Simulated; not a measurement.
# CH6BClSi: rigid scan of one bond length from a Python script

How does the energy of CH6BClSi change as one bond is stretched? The task is a rigid scan of one bond length, for CH6BClSi. SMILES: CB([SiH3])Cl.

All numbers are computed with an electronic-structure code, driven from Python. Level of theory: PBE0/def2-SVP.

### 1 The structure

Bond lengths: C1–B2 1.546 Å, B2–Si3 1.913 Å, B2–Cl4 1.791 Å, C1–H5 1.087 Å, C1–H6 1.143 Å, C1–H7 1.141 Å, Si3–H8 1.446 Å, Si3–H9 1.519 Å, Si3–H10 1.496 Å. Angles (14 of 15 angles, heavy atoms first): C1–B2–Si3 118.7°, C1–B2–Cl4 122.2°, Si3–B2–Cl4 119.0°, B2–C1–H5 114.1°, B2–C1–H6 111.7°, B2–C1–H7 110.4°, B2–Si3–H8 111.9°, B2–Si3–H9 111.1°, B2–Si3–H10 110.4°, H5–C1–H6 110.0°, H5–C1–H7 106.0°, H6–C1–H7 104.0°, H8–Si3–H9 110.0°, H8–Si3–H10 106.8°.

The script holds or builds the structure itself.

### 2 Script

Input file ch6bclsi_scan.py:

```python
"""Potential curve of CH6BClSi along one bond."""

import dft
import numpy as np

BASIS_SET = "def2-SVP"
FUNCTIONAL = "PBE0"

molecule = (
    dft.Crystal.molecule()
    .atom("C", (-0.3754, 1.2457, -0.6981))
    .atom("B", (-0.4629, -0.2728, -0.422))
    .atom("Si", (0.66, -1.028, 0.9295))
    .atom("Cl", (-1.5169, -1.3579, -1.38))
    .atom("H", (0.5998, 1.5784, -1.0442))
    .atom("H", (-0.6985, 1.8599, 0.2103))
    .atom("H", (-1.1165, 1.5455, -1.5119))
    .atom("H", (0.513, -2.4646, 1.0114))
    .atom("H", (0.3818, -0.3995, 2.2842))
    .atom("H", (2.0989, -0.758, 0.6236))
)

symbols = [site.symbol for site in molecule.cartesian_sites]
start = np.array([site.position_ang for site in molecule.cartesian_sites])
axis = (start[7] - start[2]) / np.linalg.norm(start[7] - start[2])
moving = [7]
lengths, energies = [1.273, 1.331, 1.389, 1.446, 1.504, 1.562, 1.62, 1.707], []
for length in lengths:
    xyz = start.copy()
    xyz[moving] += (length - np.linalg.norm(start[7] - start[2])) * axis
    point = dft.Crystal.molecule()
    for symbol, place in zip(symbols, xyz):
        point = point.atom(symbol, place.tolist())
    base = (
        point.calculation()
        .basis(gaussian=BASIS_SET)
        .functional(FUNCTIONAL)
    )
    r = base.run().report
    energies.append(r["free_energy_ev"])
    print(f"r = {length:6.3f} A  E = {energies[-1]:.5f} eV  <S^2> = {abs(r['mean_field']['state']['spin_squared']):.3f}")

# quartic fit about the minimum
fit = np.polynomial.Polynomial.fit(lengths, np.array(energies) - min(energies), 4).convert()
roots = [r.real for r in fit.deriv().roots() if abs(r.imag) < 1e-9 and fit.deriv(2)(r.real) > 0]
r_e = min(roots, key=lambda r: abs(r - lengths[int(np.argmin(energies))]))
print(f"minimum of the fit at {r_e:.4f} A, force constant {fit.deriv(2)(r_e):.2f} eV/A^2")
```

### 3 The input behind the calls

The package turns the script's settings into the engine's input (first run):

```yaml
crystal:
  periodic: [false, false, false]
  atoms:
    - { symbol: C, position_ang: [-0.3754, 1.2457, -0.6981] }
    - { symbol: B, position_ang: [-0.4629, -0.2728, -0.422] }
    - { symbol: Si, position_ang: [0.66, -1.028, 0.9295] }
    - { symbol: Cl, position_ang: [-1.5169, -1.3579, -1.38] }
    - { symbol: H, position_ang: [0.5998, 1.5784, -1.0442] }
    - { symbol: H, position_ang: [-0.6985, 1.8599, 0.2103] }
    - { symbol: H, position_ang: [-1.1165, 1.5455, -1.5119] }
    - { symbol: H, position_ang: [0.5306248803434521, -2.2923557612149437, 1.001580423808648] }
    - { symbol: H, position_ang: [0.3818, -0.3995, 2.2842] }
    - { symbol: H, position_ang: [2.0989, -0.758, 0.6236] }
basis:
  gaussian:
    orbitals: def2-SVP
hamiltonian:
  xc: pbe0
```

### 4 Running it

Run with:

```sh
$ python ch6bclsi_scan.py
```

Log:

```text
r =  1.273 A  E = -22193.85027 eV  <S^2> = 0.000
r =  1.331 A  E = -22194.16224 eV  <S^2> = 0.000
r =  1.389 A  E = -22194.35459 eV  <S^2> = 0.000
r =  1.446 A  E = -22194.45131 eV  <S^2> = 0.000
r =  1.504 A  E = -22194.47586 eV  <S^2> = 0.000
r =  1.562 A  E = -22194.44227 eV  <S^2> = 0.000
r =  1.620 A  E = -22194.36378 eV  <S^2> = 0.000
r =  1.707 A  E = -22194.18434 eV  <S^2> = 0.000
minimum of the fit at 1.4968 A, force constant 17.70 eV/A^2
```

Run time: 13 s. Hardware: 1 thread of INTEL XEON PLATINUM 8581C at 2.10GHz (Emerald Rapids), shared host; peak memory 0.26 GiB.

### 5 Inputs of later runs

The engine's inputs for some of the other runs:

Run 3, against run 1:

```diff
@@ -11 +11 @@
-    - { symbol: H, position_ang: [0.5306248803434521, -2.2923557612149437, 1.001580423808648] }
+    - { symbol: H, position_ang: [0.5188357885287156, -2.4075680693853547, 1.00814863210543] }
```

Run 5, against run 1:

```diff
@@ -11 +11 @@
-    - { symbol: H, position_ang: [0.5306248803434521, -2.2923557612149437, 1.001580423808648] }
+    - { symbol: H, position_ang: [0.5071483268158303, -2.521787168002573, 1.0146602179168946] }
```

Run 8, against run 1:

```diff
@@ -11 +11 @@
-    - { symbol: H, position_ang: [0.5306248803434521, -2.2923557612149437, 1.001580423808648] }
+    - { symbol: H, position_ang: [0.4865174161400414, -2.7234087073007927, 1.0261545824362628] }
```

### 6 The runs side by side

From the records of these 8 runs:

```csv
run,distance (Å),energy from run 5 (eV),SCF cycles,CPU time (s)
1,1.27,0.6256,16,1.4
2,1.33,0.3136,16,1.7
3,1.39,0.1213,16,1.6
4,1.45,0.0246,16,1.5
5,1.50,0.0000,16,1.6
6,1.56,0.0336,16,1.7
7,1.62,0.1121,16,1.7
8,1.71,0.2915,16,1.5
```

### 7 Summary of results

| quantity | value |
| --- | --- |
| bond length at the fit's minimum | 1.4968 Å |
| runs compared | 8 |
| range of energy | 0.626 eV |
| lowest point, distance (Å) | 1.50 |

**Reading.** The curve has its lowest point inside the range, at 1.50. The ends stand 0.626 and 0.292 eV above it. The distance scanned is the script's pair 2, 7. Reading the output:
- The rest of the molecule is held rigid at a force-field or estimated start geometry, and the basis set is modest; single-reference methods fail as a bond breaks.
- The orbitals are restricted, so S² is zero by construction.
